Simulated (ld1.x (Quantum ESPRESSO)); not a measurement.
# Erbium: generating and testing a PAW potential

Aim: build the potential from the settings below, then test how well it stands in for the atom: other configurations, scattering, ghost states and the plane-wave cutoff that it needs.

The numbers are computed with ld1.x (Quantum ESPRESSO) 7.5 (PBE, scalar-relativistic, spin-unpolarised reference atom).

**1. The atom and the settings**

Typed settings, in words:

* element: erbium (Er, Z = 68)
* type: PAW
* frozen core: [Kr]
* valence charge: 32
* reference configuration: 4d10 4f12 5s2 5p6 5d0.5 6s1.5 6p0
* partial waves: 5s (bound): rcut 2.20, rcutus 2.65 bohr; 6s (bound): rcut 2.20, rcutus 2.65 bohr; 5p (bound): rcut 2.85, rcutus 3.10 bohr; 6p (bound, empty): rcut 2.85, rcutus 3.10 bohr; 4d (bound): rcut 0.80, rcutus 0.90 bohr; 5d (bound): rcut 0.80, rcutus 0.90 bohr; 4f (bound): rcut 1.00, rcutus 1.35 bohr; 4f channel at 0.8 Ry: rcut 1.00, rcutus 1.35 bohr
* local potential: all-electron potential smoothed inside 0.85 bohr (lloc = -1)
* core correction: Bessel-smoothed model core inside 0.70 bohr
* augmentation charge: PSQ, inside the norm-conserving radii

**2. The generation run**

Er.in

```
 &input
   title='Er', zed=68., rel=1, dft='PBE', iswitch=3,
   config='[Xe] 4f12 5d0.5 6s1.5 6p0',
   nld=4, rlderiv=3.35, eminld=-14.0, emaxld=5.0, deld=0.04
 /
 &inputp
   pseudotype=3, lpaw=.true., tm=.true., lloc=-1, rcloc=0.85,
   nlcc=.true., new_core_ps=.true., rcore=0.70,
   which_augfun='PSQ', rmatch_augfun_nc=.true.,
   file_pseudopw='Er.UPF', file_wfcaegen='ae.wfc', file_wfcncgen='nc.wfc', file_beta='beta', file_chi='chi', file_wfcusgen='us.wfc'
 /
8
5S  1  0   2.00   0.00  2.20  2.65  0.0
6S  2  0   1.50   0.00  2.20  2.65  0.0
5P  2  1   6.00   0.00  2.85  3.10  0.0
6P  3  1   0.00   0.00  2.85  3.10  0.0
4D  3  2  10.00   0.00  0.80  0.90  0.0
5D  4  2   0.50   0.00  0.80  0.90  0.0
4F  4  3  12.00   0.00  1.00  1.35  0.0
4F  4  3   0.00   0.80  1.00  1.35  0.0
 &test
   configts(1)='4d10 4f12 5s2 5p6 5d0.5 6s1.5 6p0'
 /
```

Started as:

```bash
$ ld1.x < Er.in > Er.out
```

Output in Er.out (without the banner and most projector matrices):

```text
     Program LD1 v.7.5
     --------------------------- All-electron run ----------------------------

     Er
     scalar relativistic calculation

     atomic number is 68.00
     dft =PBE   lsd =0 sic =0 latt =0  beta=0.20 tr2=1.0E-14
     Exchange-correlation= PBE
                           (   1   4   3   4   0   0   0)
     mesh =1267 r(mesh) = 100.03222 a.u. xmin = -7.00 dx = 0.01250
     1 Ry =  13.60569312 eV, c = 137.03599908

     n l     nl                  e(Ry)          e(Ha)          e(eV)
     1 0     1S 1( 2.00)     -4217.1201     -2108.5600    -57376.8419
     2 0     2S 1( 2.00)      -708.4348      -354.2174     -9638.7467
     2 1     2P 1( 6.00)      -626.5211      -313.2605     -8524.2535
     3 0     3S 1( 2.00)      -158.7173       -79.3586     -2159.4589
     3 1     3P 1( 6.00)      -133.8045       -66.9023     -1820.5033
     4 0     4S 1( 2.00)       -31.2903       -15.6452      -425.7269
     4 1     4P 1( 6.00)       -23.0988       -11.5494      -314.2757
     3 2     3D 1(10.00)      -102.6448       -51.3224     -1396.5543
     5 0     5S 1( 2.00)        -3.7867        -1.8933       -51.5206
     5 1     5P 1( 6.00)        -1.9165        -0.9582       -26.0749
     4 2     4D 1(10.00)       -12.1318        -6.0659      -165.0611
     4 3     4F 1(12.00)        -0.2085        -0.1043        -2.8368
     5 2     5D 1( 0.50)        -0.0599        -0.0300        -0.8152
     6 0     6S 1( 1.50)        -0.2768        -0.1384        -3.7666
     6 1     6P 1( 0.00)        -0.0845        -0.0422        -1.1495

     final scf error:  6.2E-15 reached in  33 iterations

     Etot =  -26172.637897 Ry,  -13086.318949 Ha, -356096.879448 eV

     Ekin =   28379.446707 Ry,   14189.723353 Ha,  386122.042891 eV
     Encl =  -64238.822388 Ry,  -32119.411194 Ha, -874013.703994 eV
     Eh   =   10242.024894 Ry,    5121.012447 Ha,  139349.847671 eV
     Exc  =    -555.287110 Ry,    -277.643555 Ha,   -7555.066015 eV

     normalization and overlap integrals

     s(1S/1S) =  1.000000  <r> =   0.0204  <r2> =    0.0006  r(max) =   0.0128
     s(2S/2S) =  1.000000  <r> =   0.0865  <r2> =    0.0088  r(max) =   0.0728
     s(2P/2P) =  1.000000  <r> =   0.0767  <r2> =    0.0072  r(max) =   0.0596
     s(3S/3S) =  1.000000  <r> =   0.2253  <r2> =    0.0580  r(max) =   0.2081
     s(3P/3P) =  1.000000  <r> =   0.2245  <r2> =    0.0584  r(max) =   0.2030
     s(4S/4S) =  1.000000  <r> =   0.5081  <r2> =    0.2915  r(max) =   0.4750
     s(4P/4P) =  1.000000  <r> =   0.5390  <r2> =    0.3306  r(max) =   0.4931
     s(3D/3D) =  1.000000  <r> =   0.2038  <r2> =    0.0487  r(max) =   0.1662
     s(5S/5S) =  1.000000  <r> =   1.2538  <r2> =    1.7728  r(max) =   1.1113
     s(5P/5P) =  1.000000  <r> =   1.4994  <r2> =    2.5695  r(max) =   1.2751
     s(4D/4D) =  1.000000  <r> =   0.5837  <r2> =    0.3957  r(max) =   0.5120
     s(4F/4F) =  1.000001  <r> =   0.8345  <r2> =    0.9859  r(max) =   0.5120
     s(5D/5D) =  1.000000  <r> =   3.9133  <r2> =   20.5866  r(max) =   2.1554
     s(6S/6S) =  1.000000  <r> =   4.0623  <r2> =   18.8924  r(max) =   3.3804
     s(6P/6P) =  1.000000  <r> =   6.0749  <r2> =   43.0236  r(max) =   4.8573

     ------------------------ End of All-electron run ------------------------

     --------------------- Generating PAW atomic setup --------------------

      Generating local potential from pseudized AE potential:
      Matching radius rcloc =   0.8500

      Local pseudo, rcloc= 0.844 Estimated cut-off energy=    34.89 Ry

      Computing core charge for nlcc:

       r > 0.71 : true rho core
      Core charge pseudized with two Bessel functions
      Integrated core pseudo-charge :  13.33
      Wfc-us  5S rcutus= 2.666  Estimated cut-off energy=     8.26 Ry
      Wfc-us  6S rcutus= 2.666  Estimated cut-off energy=    16.79 Ry
      Wfc-us  5P rcutus= 3.097  Estimated cut-off energy=     9.25 Ry
      Wfc-us  6P rcutus= 3.097  Estimated cut-off energy=    17.36 Ry
      Wfc-us  4D rcutus= 0.910  Estimated cut-off energy=   146.56 Ry
      Wfc-us  5D rcutus= 0.910  Estimated cut-off energy=   254.46 Ry
      Wfc-us  4F rcutus= 1.357  Estimated cut-off energy=    86.39 Ry
      Wfc-us  4F rcutus= 1.357  Estimated cut-off energy=   120.99 Ry

     Required augmentation: PSQ   radius:    3.100000

     Q pseudized with Bessel functions
     Expected ecutrho=     724.0481 due to l1=  2   l2=  3

     Estimated PAW energy =-1561.131269 Ryd

     The PAW screened D coefficients
     4.87244    10.02141     0.00000     0.00000     0.00000     0.00000
     0.00000     0.00000
    10.02141    12.94436     0.00000     0.00000     0.00000     0.00000
     0.00000     0.00000
     0.00000     0.00000    -0.83224     1.43863     0.00000     0.00000
     0.00000     0.00000
     0.00000     0.00000     1.43863     2.17584     0.00000     0.00000
     0.00000     0.00000
     0.00000     0.00000     0.00000     0.00000    -6.89912     0.00218
     0.00000     0.00000
     0.00000     0.00000     0.00000     0.00000     0.00218    -0.33135
     0.00000     0.00000
     0.00000     0.00000     0.00000     0.00000     0.00000     0.00000
    -1.40501    -0.62090
     0.00000     0.00000     0.00000     0.00000     0.00000     0.00000
    -0.62090    -0.30704

     The PAW descreened D coefficients (US)
    14.28953     4.60586     0.00000     0.00000     0.00000     0.00000
     0.00000     0.00000
     4.60586     0.54761     0.00000     0.00000     0.00000     0.00000
     0.00000     0.00000
     0.00000     0.00000    11.19284    -1.53352     0.00000     0.00000
     0.00000     0.00000
     0.00000     0.00000    -1.53352    -6.66256     0.00000     0.00000
     0.00000     0.00000
     0.00000     0.00000     0.00000     0.00000    26.73814    -0.29812
     0.00000     0.00000
     0.00000     0.00000     0.00000     0.00000    -0.29812    -2.23717
     0.00000     0.00000
     0.00000     0.00000     0.00000     0.00000     0.00000     0.00000
    27.34373    16.61549
     0.00000     0.00000     0.00000     0.00000     0.00000     0.00000
    16.61549    10.11478

     ------------------- End of pseudopotential generation -------------------

     [... the all-electron block is printed once more ...]


     Computing logarithmic derivative in   3.35940
     Computing logarithmic derivative in   3.35940
     Computing the partial wave expansion
     R is outside the sphere for l=    0 j= 0.00
     R is outside the sphere for l=    0 j= 0.00
     R is outside the sphere for l=    1 j= 0.00
     R is outside the sphere for l=    1 j= 0.00
     R is outside the sphere for l=    2 j= 0.00
     R is outside the sphere for l=    2 j= 0.00
     R is outside the sphere for l=    3 j= 0.00
     R is outside the sphere for l=    3 j= 0.00

     ---------------------- Testing the pseudopotential ----------------------

     Er
     scalar relativistic calculation

     atomic number is 68.00   valence charge is 32.00
     dft = SLA  PW   PBX  PBC   lsd =0 sic =0 latt =0  beta=0.20 tr2=1.0E-14
     mesh =1267 r(mesh) = 100.03222 xmin = -7.00 dx = 0.01250

     n l     nl             e AE (Ry)        e PS (Ry)    De AE-PS (Ry)
     3 2     4D   1(10.00)      -12.13177      -12.13217        0.00040
     4 3     4F   1(12.00)       -0.20850       -0.20886        0.00036
     1 0     5S   1( 2.00)       -3.78669       -3.78699        0.00030
     2 1     5P   1( 6.00)       -1.91647       -1.91674        0.00027
     4 2     5D   1( 0.50)       -0.05991       -0.06000        0.00008
     2 0     6S   1( 1.50)       -0.27684       -0.27694        0.00010
     3 1     6P   1( 0.00)       -0.08448       -0.08455        0.00006

     eps = 2.3E-15  iter = 11

     Etot =  -26172.637897 Ry,  -13086.318949 Ha, -356096.879448 eV
     Etotps = -1561.131492 Ry,    -780.565746 Ha,  -21240.276004 eV

     Ekin =    1541.463256 Ry,     770.731628 Ha,   20972.676016 eV
     Encl =   -3529.667958 Ry,   -1764.833979 Ha,  -48023.579058 eV
     Ehrt =     982.359815 Ry,     491.179908 Ha,   13365.686181 eV
     Ecxc =    -555.286605 Ry,    -277.643302 Ha,   -7555.059143 eV
     (Ecc =     -47.119654 Ry,     -23.559827 Ha,    -641.095549 eV)

     ---------------------- End of pseudopotential test ----------------------
```

Run time: 4.9 s. Hardware: 1 thread, shared host. This counts the later configuration tests of the new file too.

Partial waves on a coarse radial grid (AE all-electron, PS pseudo):

```csv
r (bohr),5d AE,5d PS
0.155,0.1100,-0.0545
0.310,-0.1061,-0.2631
0.465,-0.1838,-0.3549
0.620,-0.0978,-0.1786
0.775,0.0391,0.0331
0.930,0.1692,0.1692
1.085,0.2748,0.2748
1.240,0.3540,0.3540
1.395,0.4103,0.4103
1.550,0.4485,0.4485
1.705,0.4729,0.4729
1.860,0.4871,0.4871
2.015,0.4939,0.4939
2.170,0.4955,0.4955
2.325,0.4933,0.4933
2.480,0.4886,0.4886
2.635,0.4822,0.4822
2.790,0.4747,0.4747
2.945,0.4664,0.4664
3.100,0.4576,0.4576
3.255,0.4486,0.4486
3.410,0.4393,0.4393
3.565,0.4299,0.4299
3.720,0.4203,0.4203
3.875,0.4104,0.4104
4.030,0.4004,0.4004
```

(Continued in part 2 of 2.)
